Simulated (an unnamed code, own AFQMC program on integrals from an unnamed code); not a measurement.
# MnSi+ (triplet): AFQMC on the coupled-cluster ladder, def2-SVP, part 2 of 2

unnamed code, Gaussian basis, and an in-house AFQMC program on its integrals; all values are calculated; def2-SVP, frozen cores.

## Step 12: Phaseless AFQMC, single-determinant trial on UHF

It reads the integrals that the CCSD(T) run on this determinant wrote.

Launch:

```
> afqmc ham --method phaseless --trial hf --walkers 120 --populations 1 --least-time 40 --time-step 0.005 --steps-per-block 20 --equilibration-blocks 160 --max-blocks 600 --target-error 0.00114 --factor-cut 1e-05 --start spin_pure --seed 6691 --taylor-order 6
```

What it wrote:

```text
orbitals 35  electrons 6 4  factors 297 of 519
reference energy -1438.18143436 Eh
CCSD correlation -0.16483701 Eh in 28 cycles, weight of the determinant in the CISD state 0.7534
energy of the start -1438.192113 Eh
 block  time / (1/Eh)  mean weight  energy / Eh
     1     0.100  1.0005  -1438.241243
     2     0.200  0.9985  -1438.275013
     3     0.300  1.0035  -1438.291798
     4     0.400  1.0027  -1438.307659
     5     0.500  0.9995  -1438.322126
     6     0.600  0.9999  -1438.328135
     7     0.700  1.0007  -1438.322345
     8     0.800  0.9986  -1438.336253
     9     0.900  0.9996  -1438.337051
    10     1.000  0.9995  -1438.349987
    20     2.000  1.0013  -1438.403149
    39     3.900  0.9995  -1438.380319
    58     5.800  1.0004  -1438.363134
    77     7.700  0.9969  -1438.389873
    96     9.600  0.9994  -1438.349419
   115    11.500  1.0009  -1438.360036
   134    13.400  1.0032  -1438.343555
   153    15.300  1.0001  -1438.361336
   172    17.200  0.9987  -1438.372788
   191    19.100  1.0018  -1438.374786
   210    21.000  0.9985  -1438.368416
   229    22.900  0.9990  -1438.399907
   248    24.800  1.0023  -1438.361255
   267    26.700  1.0004  -1438.354087
   286    28.600  1.0018  -1438.368449
   305    30.500  1.0008  -1438.352345
   324    32.400  0.9993  -1438.369656
   343    34.300  1.0006  -1438.396902
   362    36.200  0.9995  -1438.400794
   381    38.100  0.9984  -1438.381057
   400    40.000  0.9997  -1438.342328
   419    41.900  1.0017  -1438.388234
   438    43.800  0.9995  -1438.381304
   457    45.700  1.0016  -1438.379156
   476    47.600  1.0027  -1438.367541
   495    49.500  1.0002  -1438.363623
   514    51.400  1.0014  -1438.378871
   533    53.300  0.9992  -1438.378014
   552    55.200  1.0005  -1438.382213
   571    57.100  1.0008  -1438.377103
   590    59.000  1.0004  -1438.365299
   609    60.900  1.0000  -1438.387852
   628    62.800  1.0009  -1438.362808
   647    64.700  0.9990  -1438.359928
   666    66.600  1.0017  -1438.364168
   685    68.500  0.9993  -1438.349318
   704    70.400  1.0005  -1438.392361
   723    72.300  1.0033  -1438.406672
   742    74.200  0.9990  -1438.359089
blocks merged  error / Eh  count
     1  0.000703  600
     2  0.000923  300
     4  0.001186  150
     8  0.001465  75
    16  0.001640  37
    32  0.001883  18
    64  0.001518  9
energy -1438.370146 +/- 0.001883 Eh
```

Hardware: 1 thread of Arm Neoverse V1, shared host.

Energy -39140.0456 ± 0.0512 eV. Caveats: constraint bias not in the error; error above the target.

## Step 13: Free-projection AFQMC, CISD trial on UHF

It reads the integrals that the CCSD(T) run on this determinant wrote.

Launch:

```
> afqmc ham --method free --trial cisd --walkers 60 --time-step 0.03 --max-blocks 80 --target-error 0.00038 --factor-cut 1e-05 --seed 6245 --times 0,0.21,0.42,0.81,1.2,1.8,2.4,3 --taylor-order 8
```

What it wrote:

```text
orbitals 35  electrons 6 4  factors 297 of 519
reference energy -1438.18143436 Eh
CCSD correlation -0.16483701 Eh in 28 cycles, weight of the determinant in the CISD state 0.7534
repeat  energy at the last time / Eh  error
    10  -1438.351387  0.003405
    20  -1438.354736  0.002201
    30  -1438.356906  0.001892
    40  -1438.355861  0.001616
    50  -1438.355890  0.001462
    60  -1438.356128  0.001260
    70  -1438.355492  0.001215
    80  -1438.355546  0.001129
time / (1/Eh)  energy / Eh  error  mean overlap
  0.00  -1438.346493  0.000440  1.3279
  0.21  -1438.349882  0.000442  1.3270
  0.42  -1438.351922  0.000416  1.3302
  0.81  -1438.354652  0.000516  1.3238
  1.20  -1438.355543  0.000540  1.3160
  1.80  -1438.355811  0.000718  1.3299
  2.40  -1438.357048  0.000742  1.3300
  3.00  -1438.355546  0.001129  1.3664
energy -1438.355546 +/- 0.001129 Eh
```

Hardware: 1 thread of Arm Neoverse V1, shared host.

Energy -39139.6483 ± 0.0307 eV. Caveats: remainder of the start not in the error; start is not spin pure; error above the target.

## Step 14: Phaseless AFQMC, CISD trial on ROHF

It reads the integrals that the CCSD(T) run on this determinant wrote.

Launch:

```
> afqmc ham --method phaseless --trial cisd --walkers 60 --populations 1 --least-time 40 --time-step 0.005 --steps-per-block 50 --equilibration-blocks 40 --max-blocks 300 --target-error 0.00038 --factor-cut 1e-05 --start spin_pure --seed 7579 --release-times 0.24,0.6,1.2,2,3,4.2 --release-step 0.04 --release-every 4 --taylor-order 6
```

What it wrote:

```text
orbitals 35  electrons 6 4  factors 297 of 519
reference energy -1437.86618711 Eh
CCSD correlation -0.45540338 Eh in 31 cycles, weight of the determinant in the CISD state 0.3032
energy of the start -1438.321474 Eh
 block  time / (1/Eh)  mean weight  energy / Eh
     1     0.250  1.0006  -1438.303589
     2     0.500  0.9993  -1438.304104
     3     0.750  0.9982  -1438.305055
     4     1.000  1.0007  -1438.304362
     5     1.250  1.0025  -1438.333816
     6     1.500  1.0021  -1438.325050
     7     1.750  0.9992  -1438.306114
     8     2.000  1.0002  -1438.319026
     9     2.250  0.9998  -1438.324850
    10     2.500  1.0001  -1438.329514
    17     4.250  0.9972  -1438.286128
    25     6.250  1.0016  -1438.356990
    33     8.250  0.9994  -1438.352543
    41    10.250  1.0024  -1438.333114
    49    12.250  1.0000  -1438.322642
    57    14.250  0.9980  -1438.353024
    65    16.250  0.9740  -1438.192627
    73    18.250  0.9996  -1438.365069
    81    20.250  0.9976  -1438.355121
    89    22.250  1.0010  -1438.314613
    97    24.250  1.0009  -1438.316691
   105    26.250  1.0025  -1438.303846
   113    28.250  1.0038  -1438.349555
   121    30.250  0.9993  -1438.307027
   129    32.250  0.9989  -1438.305069
   137    34.250  0.9974  -1438.306991
   145    36.250  0.9997  -1438.305455
   153    38.250  1.0002  -1438.306892
   161    40.250  1.0017  -1438.333717
   169    42.250  0.9975  -1438.319639
   177    44.250  1.0016  -1438.292283
   185    46.250  1.0017  -1438.339002
   193    48.250  1.0015  -1438.306993
   201    50.250  0.9975  -1438.379393
   209    52.250  1.0009  -1438.300358
   217    54.250  1.0010  -1438.306365
   225    56.250  1.0022  -1438.338892
   233    58.250  0.9974  -1438.338519
   241    60.250  1.0032  -1438.328249
   249    62.250  0.9974  -1438.376248
   257    64.250  1.0008  -1438.297613
   265    66.250  0.9980  -1438.387412
   273    68.250  0.9979  -1438.349699
   281    70.250  1.0017  -1438.322205
   289    72.250  0.9972  -1438.343669
   297    74.250  1.0010  -1438.254396
   305    76.250  1.0003  -1438.325583
   313    78.250  0.9984  -1438.388254
   321    80.250  1.0003  -1438.268051
   329    82.250  0.9991  -1438.345387
   337    84.250  1.0008  -1438.292547
blocks merged  error / Eh  count
     1  0.002016  300
     2  0.002241  150
     4  0.002350  75
     8  0.002682  37
    16  0.002724  18
    32  0.002047  9
released: time / (1/Eh)  energy / Eh  error  mean overlap
  0.24  -1438.332463  0.003886  0.9945
  0.60  -1438.344743  0.004868  0.9880
  1.20  -1438.361751  0.006833  0.9859
  2.00  -1438.350428  0.012537  0.9981
  3.00  -1438.353747  0.012926  1.0450
  4.20  -1438.339000  0.018389  1.0139
energy -1438.326171 +/- 0.002724 Eh
```

Energy -39138.8490 ± 0.0741 eV. The run doesn't count as converged. Caveats: constraint bias not in the error; error above the target; no end.

## Step 15: Free-projection AFQMC, CISD trial on ROHF

It reads the integrals that the CCSD(T) run on this determinant wrote.

Launch:

```
> afqmc ham --method free --trial cisd --walkers 60 --time-step 0.03 --max-blocks 80 --target-error 0.00038 --factor-cut 1e-05 --seed 6245 --times 0,0.21,0.42,0.81,1.2,1.8,2.4,3 --taylor-order 8
```

What it wrote:

```text
orbitals 35  electrons 6 4  factors 297 of 519
reference energy -1437.86618711 Eh
CCSD correlation -0.45540338 Eh in 31 cycles, weight of the determinant in the CISD state 0.3032
repeat  energy at the last time / Eh  error
    10  -1438.367331  0.007569
    20  -1438.367181  0.007404
    30  -1438.359382  0.005960
    40  -1438.355151  0.005204
    50  -1438.357227  0.005517
    60  -1438.357419  0.005336
    70  -1438.356355  0.004826
    80  -1438.354844  0.004602
time / (1/Eh)  energy / Eh  error  mean overlap
  0.00  -1438.324214  0.001924  3.3006
  0.21  -1438.332327  0.001970  3.3077
  0.42  -1438.334617  0.002164  3.3269
  0.81  -1438.342623  0.002349  3.3473
  1.20  -1438.345257  0.002246  3.3771
  1.80  -1438.356356  0.003014  3.3509
  2.40  -1438.354417  0.003893  3.4376
  3.00  -1438.354844  0.004602  3.5400
energy -1438.354844 +/- 0.004602 Eh
```

Hardware: 1 thread of Arm Neoverse V1, shared host.

Energy -39139.6292 ± 0.1252 eV. The run doesn't count as converged. Caveats: remainder of the start not in the error; error above the target; no end.

## Step 16: All levels side by side

On the UHF determinant, counted from CCSDT(Q) (a yardstick, not exact):

```tsv
level	energy (eV)	from CCSDT(Q) (kcal/mol)	statistical error (kcal/mol)
HF	-39134.9105	+112.44	
MP2	-39138.3253	+33.69	
CCSD	-39139.3959	+9.00	
CCSD(T)	-39139.6322	+3.55	
CCSDT(Q)	-39139.7862	0.00	
Phaseless AFQMC, single-determinant trial, step 0.005, 120 walkers	-39140.0456	-5.98	1.18
Free-projection AFQMC, CISD trial, step 0.03, 60 walkers	-39139.6483	+3.18	0.71
```

The functionals' totals stand on their own zeros and serve differences with other points: PBE -39170.870 eV; r2SCAN -39179.941 eV; PBE0 -39171.858 eV; B3LYP -39182.154 eV; wB97M-V -39178.456 eV; B2PLYP -39169.663 eV.

## Step 17: Outcome

What follows sums up all 2 parts.

| quantity | value |
| --- | --- |
| CCSD(T) on UHF from CCSDT(Q) | +3.55 kcal/mol |
| Phaseless AFQMC, single-determinant trial on UHF from CCSDT(Q) | -5.98 ± 1.18 kcal/mol |
| Free-projection AFQMC, CISD trial on UHF from CCSDT(Q) | +3.18 ± 0.71 kcal/mol |

What this shows: Free projection has no constraint; at the last time it gives +3.18 ± 0.71 kcal/mol, and from a start that isn't spin pure other spins can mix in. Error bars are statistical and leave out the constraint, the time step and what remains of the start.
